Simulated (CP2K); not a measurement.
# CH6GeO (SMILES C[O][GeH3]): PBE/DZVP-MOLOPT-SR-GTH (core potential)

Aim: the vertical ionisation energy of CH6GeO at PBE/DZVP-MOLOPT-SR-GTH (core potential), from 2 runs. 

Program for the calculation: CP2K 2026.2.

1 further run of the same task is left out (set aside as unsound or not needed).

## Step 1: Starting point

CH6GeO: 9 atoms, total charge 0, spin state singlet. As SMILES, `C[O][GeH3]`. The shape is that of a PBE0-D4/def2-TZVP optimisation.

Bond lengths: C1–O2 1.406 Å, O2–Ge3 1.779 Å, C1–H4 1.093 Å, C1–H5 1.099 Å, C1–H6 1.099 Å, Ge3–H7 1.542 Å, Ge3–H8 1.531 Å, Ge3–H9 1.542 Å. Some angles: C1–O2–Ge3 117.8°, O2–C1–H4 108.1°, O2–C1–H5 112.2°, O2–C1–H6 112.2°, O2–Ge3–H7 108.9°, O2–Ge3–H8 104.9°, O2–Ge3–H9 108.9°, H4–C1–H5 108.0°, H4–C1–H6 108.0°, H5–C1–H6 108.1°.

## Step 2: A single-point energy at PBE/DZVP-MOLOPT-SR-GTH (core potential)

Input file gas.inp:

```
&FORCE_EVAL
  METHOD QUICKSTEP
  &DFT
    BASIS_SET_FILE_NAME BASIS_MOLOPT
    POTENTIAL_FILE_NAME GTH_POTENTIALS
    &QS
      METHOD GPW
      EPS_DEFAULT 1.0E-10
    &END QS
    &MGRID
      CUTOFF 400
      REL_CUTOFF 50
      NGRIDS 4
    &END MGRID
    &POISSON
      PERIODIC NONE
      POISSON_SOLVER MULTIPOLE
    &END POISSON
    &SCF
      SCF_GUESS ATOMIC
      EPS_SCF 1.0E-06
      MAX_SCF 150
      ADDED_MOS 10
      &DIAGONALIZATION
        ALGORITHM STANDARD
      &END DIAGONALIZATION
      &MIXING
        METHOD PULAY_MIXING
        ALPHA 0.4
        NBUFFER 4
      &END MIXING
    &END SCF
    &XC
      &XC_FUNCTIONAL PBE
      &END XC_FUNCTIONAL
    &END XC
    &PRINT
      &MOMENTS
        PERIODIC F
        REFERENCE COM
        MAX_MOMENT 1
      &END MOMENTS
      &MO ON
        ENERGIES T
        OCCUPATION_NUMBERS T
        NDIGITS 6
        &EACH
          QS_SCF 0
        &END EACH
        ADD_LAST NUMERIC
      &END MO
      &HIRSHFELD OFF
      &END HIRSHFELD
    &END PRINT
  &END DFT
  &SUBSYS
    &CELL
      ABC 10.1 11.1 10.8
      PERIODIC NONE
    &END CELL
    &COORD
      C     -0.461600     0.939500    -0.879600
      O     -0.657300    -0.383600    -0.447300
      Ge     0.409500    -1.004400     0.834300
      H     -1.194400     1.152600    -1.661500
      H      0.540900     1.094500    -1.301500
      H     -0.607700     1.666800    -0.069200
      H      1.870200    -0.939000     0.345100
      H     -0.054100    -2.444000     1.070300
      H      0.242900    -0.128600     2.092200
    &END COORD
    &TOPOLOGY
      &CENTER_COORDINATES
      &END CENTER_COORDINATES
    &END TOPOLOGY
    &KIND C
      BASIS_SET DZVP-MOLOPT-SR-GTH-q4
      POTENTIAL GTH-PBE-q4
    &END KIND
    &KIND O
      BASIS_SET DZVP-MOLOPT-SR-GTH-q6
      POTENTIAL GTH-PBE-q6
    &END KIND
    &KIND Ge
      BASIS_SET DZVP-MOLOPT-SR-GTH-q4
      POTENTIAL GTH-PBE-q4
    &END KIND
    &KIND H
      BASIS_SET DZVP-MOLOPT-SR-GTH-q1
      POTENTIAL GTH-PBE-q1
    &END KIND
  &END SUBSYS
&END FORCE_EVAL

&GLOBAL
  PROJECT gas
  RUN_TYPE ENERGY
  PRINT_LEVEL MEDIUM
&END GLOBAL
```

The run is started by

```
$ OMP_NUM_THREADS=1 cp2k.psmp -i gas.inp > gas.out 2>&1
```

Output:

```text
CP2K| version string:                                       CP2K version 2026.2
[...]
 GLOBAL| Method name                                                        CP2K
[...]
 GLOBAL| Run type                                                         ENERGY
[...]
 DFT| Spin restricted Kohn-Sham (RKS) calculation                            RKS
 DFT| Multiplicity                                                             1
[...]
 DFT| Charge                                                                   0
[...]
 FUNCTIONAL| PBE:
 QS| Method:                                                                 GPW
[...]
 QS| Density cutoff [a.u.]:                                                200.0
[...]
 QS| Relative density cutoff [a.u.]:                                        25.0
[...]
                             - Atoms:                                          9
[...]
                             - Spherical basis functions:                     69
[...]
 Number of electrons:                                                         20
[...]
     1 NoMix/Diag. 0.40E+00    1.6     0.92660805       -28.3083831104 -2.83E+01
[...]
    19 Pulay/Diag. 0.40E+00    1.9     0.00000092       -29.1407217584 -6.41E-06
  *** SCF run converged in    19 steps ***
[...]
  Overlap energy of the core charge distribution:               0.00000274541202
  Self energy of the core charge distribution:                -71.68242295968793
  Core Hamiltonian energy:                                     21.11500704070156
  Hartree energy:                                              29.99217142496506
  Exchange-correlation energy:                                 -8.56548000980535
  Total energy:                                               -29.14072175841464
[...]
                     Mulliken Population Analysis
 #  Atom  Element  Kind  Atomic population                           Net charge
       1     C        1          4.182885                             -0.182885
       2     O        2          6.440788                             -0.440788
       3     Ge       3          3.833673                              0.166327
       4     H        4          0.914503                              0.085497
       5     H        4          0.922386                              0.077614
       6     H        4          0.922455                              0.077545
       7     H        4          0.929999                              0.070001
       8     H        4          0.923071                              0.076929
       9     H        4          0.930240                              0.069760
 # Total charge                             20.000000                 -0.000000
[...]
  Dipole moment [Debye]
    X=  0.1069762E+01 Y=  0.3775293E+00 Z=  0.8167866E+00  Total=      1.3978766
 ENERGY| Total FORCE_EVAL ( QS ) energy [hartree]            -29.140721758414635
[...]
```

Run time: 37 s. Hardware: 1 thread of Arm Neoverse V1, shared host; peak memory 1.3 GiB.

## Step 3: The doublet cation

Input file run.inp:

```
&FORCE_EVAL
  METHOD Quickstep
  &DFT
    BASIS_SET_FILE_NAME BASIS_MOLOPT
    POTENTIAL_FILE_NAME GTH_POTENTIALS
    CHARGE 1
    MULTIPLICITY 2
    SPIN_POLARIZED T
    &QS
      METHOD GPW
      EPS_DEFAULT 1.0E-10
    &END QS
    &MGRID
      CUTOFF 400
      REL_CUTOFF 50
      NGRIDS 4
    &END MGRID
    ! cluster boundary conditions
    &POISSON
      PERIODIC NONE
      POISSON_SOLVER MULTIPOLE
    &END POISSON
    &SCF
      SCF_GUESS ATOMIC
      EPS_SCF 1.0E-05
      MAX_SCF 40
      &OT ON
        MINIMIZER DIIS
        PRECONDITIONER FULL_ALL
      &END OT
      &OUTER_SCF
        EPS_SCF 1.0E-05
        MAX_SCF 2
      &END OUTER_SCF
    &END SCF
    &XC
      &XC_FUNCTIONAL PBE
      &END XC_FUNCTIONAL
    &END XC
    ! extra output
    &PRINT
      &MOMENTS
        PERIODIC F
        REFERENCE COM
        MAX_MOMENT 1
      &END MOMENTS
      &MO_CUBES
        NLUMO 2
        NHOMO -1
        WRITE_CUBE F
      &END MO_CUBES
      &HIRSHFELD OFF
      &END HIRSHFELD
    &END PRINT
  &END DFT
  ! structure
  &SUBSYS
    ! vacuum box
    &CELL
      ABC [angstrom] 10.1 11.1 10.8
      PERIODIC NONE
    &END CELL
    &COORD
      C     -0.461600     0.939500    -0.879600
      O     -0.657300    -0.383600    -0.447300
      Ge     0.409500    -1.004400     0.834300
      H     -1.194400     1.152600    -1.661500
      H      0.540900     1.094500    -1.301500
      H     -0.607700     1.666800    -0.069200
      H      1.870200    -0.939000     0.345100
      H     -0.054100    -2.444000     1.070300
      H      0.242900    -0.128600     2.092200
    &END COORD
    &TOPOLOGY
      &CENTER_COORDINATES
      &END CENTER_COORDINATES
    &END TOPOLOGY
    &KIND C
      BASIS_SET DZVP-MOLOPT-SR-GTH-q4
      POTENTIAL GTH-PBE-q4
    &END KIND
    &KIND O
      BASIS_SET DZVP-MOLOPT-SR-GTH-q6
      POTENTIAL GTH-PBE-q6
    &END KIND
    &KIND Ge
      BASIS_SET DZVP-MOLOPT-SR-GTH-q4
      POTENTIAL GTH-PBE-q4
    &END KIND
    &KIND H
      BASIS_SET DZVP-MOLOPT-SR-GTH-q1
      POTENTIAL GTH-PBE-q1
    &END KIND
  &END SUBSYS
&END FORCE_EVAL

&GLOBAL
  PROJECT_NAME run
  RUN_TYPE ENERGY
  PRINT_LEVEL MEDIUM
&END GLOBAL
```

The run is started by

```
$ OMP_NUM_THREADS=1 cp2k.psmp -i run.inp > run.out 2>&1
```

Output (excerpt; [...] marks lines left out):

```text
CP2K| version string:                                       CP2K version 2026.2
[...]
 GLOBAL| Method name                                                        CP2K
[...]
 GLOBAL| Run type                                                         ENERGY
[...]
 DFT| Spin unrestricted (spin-polarized) Kohn-Sham calculation               UKS
 DFT| Multiplicity                                                             2
[...]
 DFT| Charge                                                                   1
[...]
 FUNCTIONAL| PBE:
 QS| Method:                                                                 GPW
[...]
 QS| Density cutoff [a.u.]:                                                200.0
[...]
 QS| Relative density cutoff [a.u.]:                                        25.0
[...]
                             - Atoms:                                          9
[...]
                             - Spherical basis functions:                     69
[...]
 Number of electrons:                                                         10
[...]
     1 OT DIIS     0.15E+00    2.7     0.20517927       -24.8546596110 -2.49E+01
[...]
     5 OT DIIS     0.15E+00    3.0     0.00000889       -28.7911149016 -7.72E-08
  *** SCF run converged in     5 steps ***
[...]
  Overlap energy of the core charge distribution:               0.00000274541202
  Self energy of the core charge distribution:                -71.68242295968793
  Core Hamiltonian energy:                                     20.73511381168675
  Hartree energy:                                              30.36599340795456
  Exchange-correlation energy:                                 -8.20980190699112
  Total energy:                                               -28.79111490162572
[...]
                     Mulliken Population Analysis
 #  Atom  Element  Kind  Atomic population (alpha,beta) Net charge  Spin moment
       1     C        1         2.034766     1.999768    -0.034534     0.034998
       2     O        2         3.374204     2.758804    -0.133008     0.615400
       3     Ge       3         1.792040     1.771394     0.436567     0.020646
       4     H        4         0.438084     0.439531     0.122385    -0.001447
[...]
  Dipole moment [Debye]
    X=  0.4026277E+00 Y=  0.2799325E+01 Z= -0.9279051E+00  Total=      2.9764637
[...]
 HOMO - LUMO gap [eV] :    0.915939
 ENERGY| Total FORCE_EVAL ( QS ) energy [hartree]            -28.791114901625718
[...]
```

It took 2.3 min on 1 thread of Arm Neoverse V1, shared host; peak memory 1.1 GiB.

## Step 4: Summary of results

Level: PBE/DZVP-MOLOPT-SR-GTH (core potential).

| quantity | value |
| --- | --- |
| singlet CH6GeO: total energy | -29.14072 Eh |
| singlet CH6GeO: dipole moment | 1.40 D |
| singlet CH6GeO: HOMO energy | -5.90 eV |
| singlet CH6GeO: LUMO energy | -0.15 eV |
| singlet CH6GeO: HOMO–LUMO gap | 5.75 eV |
| doublet cation: total energy | -28.79111 Eh |
| doublet cation: HOMO energy (highest over α and β) | -13.88 eV |
| doublet cation: LUMO energy (lowest over α and β) | -12.96 eV |
| doublet cation: ⟨S²⟩ | 0.754 |
| vertical ionisation energy (to the doublet cation) | 9.513 eV |

Removing an electron at fixed nuclei costs 9.51 eV (918 kJ/mol). −ε(HOMO) before ionisation, 5.90 eV, is 3.61 eV below this ionisation energy.
